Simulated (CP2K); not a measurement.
# CH3F3Si (methyltrifluorosilane): PBE0/6-31G(d) (spherical functions)

What is the energy change on altering one bond length of CH3F3Si (methyltrifluorosilane) at PBE0/6-31G* (spherical functions)? 

The calculation is run with CP2K 2026.2.

1 further run of the same task is left out (set aside as unsound or not needed).

### 1 The structure to begin with

CH3F3Si has 8 atoms, charge 0, and is taken as a singlet. As SMILES, `C[Si](F)(F)F`. Geometry: relaxed at PBE0-D4/def2-TZVP.

Bond lengths: C1–Si2 1.828 Å, Si2–F3 1.579 Å, Si2–F4 1.579 Å, Si2–F5 1.579 Å, C1–H6 1.092 Å, C1–H7 1.092 Å, C1–H8 1.092 Å. Some angles: C1–Si2–F3 111.8°, C1–Si2–F4 111.8°, C1–Si2–F5 111.8°, F3–Si2–F4 107.1°, F3–Si2–F5 107.1°, F4–Si2–F5 107.1°, Si2–C1–H6 110.5°, Si2–C1–H7 110.5°, Si2–C1–H8 110.5°, H6–C1–H7 108.4°.

### 2 A single-point energy at PBE0/6-31G(d) (spherical functions)

File calc.inp:

```
&GLOBAL
    PROJECT calc
    RUN_TYPE ENERGY
    PRINT_LEVEL MEDIUM
&END

&FORCE_EVAL
    METHOD QS
    &DFT
        BASIS_SET_FILE_NAME ./6_31gs.basis
        POTENTIAL_FILE_NAME POTENTIAL
        # Quickstep
        &QS
            METHOD GAPW
            EPS_DEFAULT 1.0E-10
        &END
        &MGRID
            CUTOFF 280
            REL_CUTOFF 50
            NGRIDS 4
        &END
        # cluster boundary conditions
        &POISSON
            PERIODIC NONE
            POISSON_SOLVER MULTIPOLE
        &END
        &SCF
            SCF_GUESS ATOMIC
            EPS_SCF 1.0E-07
            MAX_SCF 150
            ADDED_MOS 10
            &DIAGONALIZATION
                ALGORITHM STANDARD
            &END
            &MIXING
                METHOD DIRECT_P_MIXING
                ALPHA 0.4
            &END
        &END
        &XC
            &XC_FUNCTIONAL
                &HYB_GGA_XC_PBEH
                &END
            &END
            # exact exchange
            &HF
                FRACTION 0.25
                &SCREENING
                    EPS_SCHWARZ 1.0E-10
                &END
                &MEMORY
                    MAX_MEMORY 1050
                &END
            &END
        &END
        &PRINT
            &MOMENTS
                PERIODIC F
                REFERENCE COM
                MAX_MOMENT 1
            &END
            &MO ON
                ENERGIES T
                OCCUPATION_NUMBERS T
                NDIGITS 6
                &EACH
                    QS_SCF 0
                &END
                ADD_LAST NUMERIC
            &END
            &LOWDIN ON
            &END
            &HIRSHFELD OFF
            &END
        &END
    &END
    &SUBSYS
        # box in angstrom
        &CELL
            ABC 10.6 9.9 10.5
            PERIODIC NONE
        &END
        &COORD
            C     -0.805300    -0.182700     0.524000
            Si     0.702800     0.141500    -0.456400
            F      1.973400    -0.547200     0.179200
            F      0.569400    -0.403000    -1.932400
            F      1.014000     1.686000    -0.557800
            H     -1.002200    -1.255200     0.579500
            H     -0.690300     0.199900     1.540100
            H     -1.669800     0.303700     0.067900
        &END
        &TOPOLOGY
            &CENTER_COORDINATES
            &END
        &END
        &KIND C
            BASIS_SET 6-31Gs
            POTENTIAL ALL
            LEBEDEV_GRID 194
            RADIAL_GRID 100
        &END
        &KIND Si
            BASIS_SET 6-31Gs
            POTENTIAL ALL
            LEBEDEV_GRID 194
            RADIAL_GRID 100
        &END
        &KIND F
            BASIS_SET 6-31Gs
            POTENTIAL ALL
            LEBEDEV_GRID 194
            RADIAL_GRID 100
        &END
        &KIND H
            BASIS_SET 6-31Gs
            POTENTIAL ALL
            LEBEDEV_GRID 194
            RADIAL_GRID 100
        &END
    &END
&END
```

Started as:

```sh
$ OMP_NUM_THREADS=1 cp2k.psmp -i calc.inp > calc.out 2>&1
```

The log of the run:

```text
CP2K| version string:                                       CP2K version 2026.2
[...]
 GLOBAL| Method name                                                        CP2K
[...]
 GLOBAL| Run type                                                         ENERGY
[...]
 DFT| Spin restricted Kohn-Sham (RKS) calculation                            RKS
 DFT| Multiplicity                                                             1
[...]
 DFT| Charge                                                                   0
[...]
 FUNCTIONAL| HYB_GGA_XC_PBEH:
[...]
 QS| Method:                                                                GAPW
[...]
 QS| Density cutoff [a.u.]:                                                140.0
[...]
 QS| Relative density cutoff [a.u.]:                                        25.0
[...]
                             - Atoms:                                          8
[...]
                             - Spherical basis functions:                     80
[...]
 Number of electrons:                                                         50
[...]
     1 P_Mix/Diag. 0.40E+00    4.0     0.60435075      -629.1371610625 -6.29E+02
[...]
    14 DIIS/Diag.  0.18E-07    1.0     3.2920E-09      -628.6619755367 -3.41E-13
  *** SCF run converged in    14 steps ***
[...]
  Overlap energy of the core charge distribution:               0.00000269013624
  Self energy of the core charge distribution:               -472.69474479478146
  Core Hamiltonian energy:                                   -181.34859519525844
  Hartree energy:                                             106.58702176513616
  Exchange-correlation energy:                                -14.89906487743511
  Hartree-Fock Exchange energy:                               -14.25917405771105
[...]
                     Mulliken Population Analysis
 #  Atom  Element  Kind  Atomic population                           Net charge
       1     C        1          6.820573                             -0.820573
       2     Si       2         12.686497                              1.313503
       3     F        3          9.388706                             -0.388706
       4     F        3          9.388612                             -0.388612
       5     F        3          9.388469                             -0.388469
       6     H        4          0.775890                              0.224110
       7     H        4          0.775690                              0.224310
       8     H        4          0.775563                              0.224437
 # Total charge                             50.000000                  0.000000
[...]
  Dipole moment [Debye]
    X= -0.1931487E+01 Y= -0.4145949E+00 Z=  0.1255376E+01  Total=      2.3406192
 ENERGY| Total FORCE_EVAL ( QS ) energy [hartree]           -628.661975536722139
[...]
```

It took 19 s on 1 thread of Arm Neoverse V2, shared host; peak memory 0.61 GiB.

### 3 The distorted shape at the same level

File mol.inp:

```
&FORCE_EVAL
  METHOD Quickstep
  &DFT
    BASIS_SET_FILE_NAME ./6_31gs.basis
    POTENTIAL_FILE_NAME POTENTIAL
    &QS
      METHOD GAPW
      EPS_DEFAULT 1.0E-10
    &END QS
    &MGRID
      CUTOFF 280
      REL_CUTOFF 50
      NGRIDS 4
    &END MGRID
    &POISSON
      PERIODIC NONE
      POISSON_SOLVER MULTIPOLE
    &END POISSON
    &SCF
      SCF_GUESS ATOMIC
      EPS_SCF 1.0E-07
      MAX_SCF 150
      ADDED_MOS 3
      &DIAGONALIZATION
        ALGORITHM STANDARD
      &END DIAGONALIZATION
      &MIXING
        METHOD DIRECT_P_MIXING
        ALPHA 0.4
      &END MIXING
    &END SCF
    # exchange and correlation
    &XC
      &XC_FUNCTIONAL
        &HYB_GGA_XC_PBEH
        &END HYB_GGA_XC_PBEH
      &END XC_FUNCTIONAL
      # exact exchange
      &HF
        FRACTION 0.25
        &SCREENING
          EPS_SCHWARZ 1.0E-10
        &END SCREENING
        &MEMORY
          MAX_MEMORY 1050
        &END MEMORY
      &END HF
    &END XC
    &PRINT
      &MOMENTS
        PERIODIC F
        REFERENCE COM
        MAX_MOMENT 1
      &END MOMENTS
      &MO ON
        ENERGIES T
        OCCUPATION_NUMBERS T
        NDIGITS 6
        &EACH
          QS_SCF 0
        &END EACH
        ADD_LAST NUMERIC
      &END MO
      &LOWDIN ON
      &END LOWDIN
      &HIRSHFELD OFF
      &END HIRSHFELD
    &END PRINT
  &END DFT
  &SUBSYS
    # vacuum box
    &CELL
      ABC 11.7 9.9 10.5
      PERIODIC NONE
    &END CELL
    &COORD
      C      4.384661     4.551900     5.970150
      Si     5.892761     4.876100     4.989750
      F      8.179839     3.636441     6.133829
      F      5.759361     4.331600     3.513750
      F      6.203961     6.420600     4.888350
      H      4.187761     3.479400     6.025650
      H      4.499661     4.934500     6.986250
      H      3.520161     5.038300     5.514050
    &END COORD
    &KIND C
      BASIS_SET 6-31Gs
      POTENTIAL ALL
      LEBEDEV_GRID 194
      RADIAL_GRID 100
    &END KIND
    &KIND Si
      BASIS_SET 6-31Gs
      POTENTIAL ALL
      LEBEDEV_GRID 194
      RADIAL_GRID 100
    &END KIND
    &KIND F
      BASIS_SET 6-31Gs
      POTENTIAL ALL
      LEBEDEV_GRID 194
      RADIAL_GRID 100
    &END KIND
    &KIND H
      BASIS_SET 6-31Gs
      POTENTIAL ALL
      LEBEDEV_GRID 194
      RADIAL_GRID 100
    &END KIND
  &END SUBSYS
&END FORCE_EVAL

&GLOBAL
  PROJECT mol
  RUN_TYPE ENERGY
  PRINT_LEVEL MEDIUM
&END GLOBAL
```

Started as:

```sh
$ OMP_NUM_THREADS=1 cp2k.psmp -i mol.inp -o mol.out
```

The log of the run:

```text
CP2K| version string:                                       CP2K version 2026.2
[...]
 GLOBAL| Method name                                                        CP2K
[...]
 GLOBAL| Run type                                                         ENERGY
[...]
 DFT| Spin restricted Kohn-Sham (RKS) calculation                            RKS
 DFT| Multiplicity                                                             1
[...]
 DFT| Charge                                                                   0
[...]
 FUNCTIONAL| HYB_GGA_XC_PBEH:
[...]
 QS| Method:                                                                GAPW
[...]
 QS| Density cutoff [a.u.]:                                                140.0
[...]
 QS| Relative density cutoff [a.u.]:                                        25.0
[...]
                             - Atoms:                                          8
[...]
                             - Spherical basis functions:                     80
[...]
 Number of electrons:                                                         50
[...]
     1 P_Mix/Diag. 0.40E+00    3.9     0.58019690      -628.7196716493 -6.29E+02
[...]
    20 DIIS/Diag.  0.46E-07    1.1     0.00000003      -628.4574156109 -4.55E-13
  *** SCF run converged in    20 steps ***
[...]
  Overlap energy of the core charge distribution:               0.00000263714528
  Self energy of the core charge distribution:               -472.69474479478146
  Core Hamiltonian energy:                                   -181.81371470373318
  Hartree energy:                                             107.25603657413535
  Exchange-correlation energy:                                -14.81369496284060
  Hartree-Fock Exchange energy:                               -14.19754463182539
[...]
                     Mulliken Population Analysis
 #  Atom  Element  Kind  Atomic population                           Net charge
       1     C        1          6.803648                             -0.803648
       2     Si       2         12.813601                              1.186399
       3     F        3          9.445398                             -0.445398
       4     F        3          9.350930                             -0.350930
       5     F        3          9.350717                             -0.350717
       6     H        4          0.744261                              0.255739
       7     H        4          0.743791                              0.256209
       8     H        4          0.747654                              0.252346
 # Total charge                             50.000000                 -0.000000
[...]
  Dipole moment [Debye]
    X= -0.5994725E+01 Y=  0.1493373E+01 Z= -0.3263519E+00  Total=      6.1865499
 ENERGY| Total FORCE_EVAL ( QS ) energy [hartree]           -628.457415610940643
[...]
```

Wall time 26 s (1 thread of Arm Neoverse V2, shared host); peak memory 0.65 GiB.

### 4 Summary of results

Level: PBE0/6-31G* (spherical functions).

| quantity | value |
| --- | --- |
| first shape: total energy | -628.66198 Eh |
| first shape: dipole moment | 2.34 D |
| first shape: HOMO energy | -10.21 eV |
| first shape: LUMO energy | 1.73 eV |
| first shape: HOMO–LUMO gap | 11.95 eV |
| distorted shape: total energy | -628.45742 Eh |
| distorted shape: dipole moment | 6.19 D |
| distorted shape: HOMO energy | -7.48 eV |
| distorted shape: LUMO energy | -3.53 eV |
| distorted shape: HOMO–LUMO gap | 3.95 eV |
| energy change with the Si2–F3 bond stretched from 1.579 to 2.842 Å | 5.566 eV |

**Reading.** One bond (distorted shape) is far stretched, which a spin-restricted single reference describes badly; a broken-symmetry solution may lie lower. With the Si2–F3 bond stretched from 1.579 to 2.842 Å the energy rises by 5.57 eV (128 kcal/mol). The first shape isn't relaxed at this level, so the change isn't measured from a minimum. A restricted reference can't describe the breaking bond well at this length.
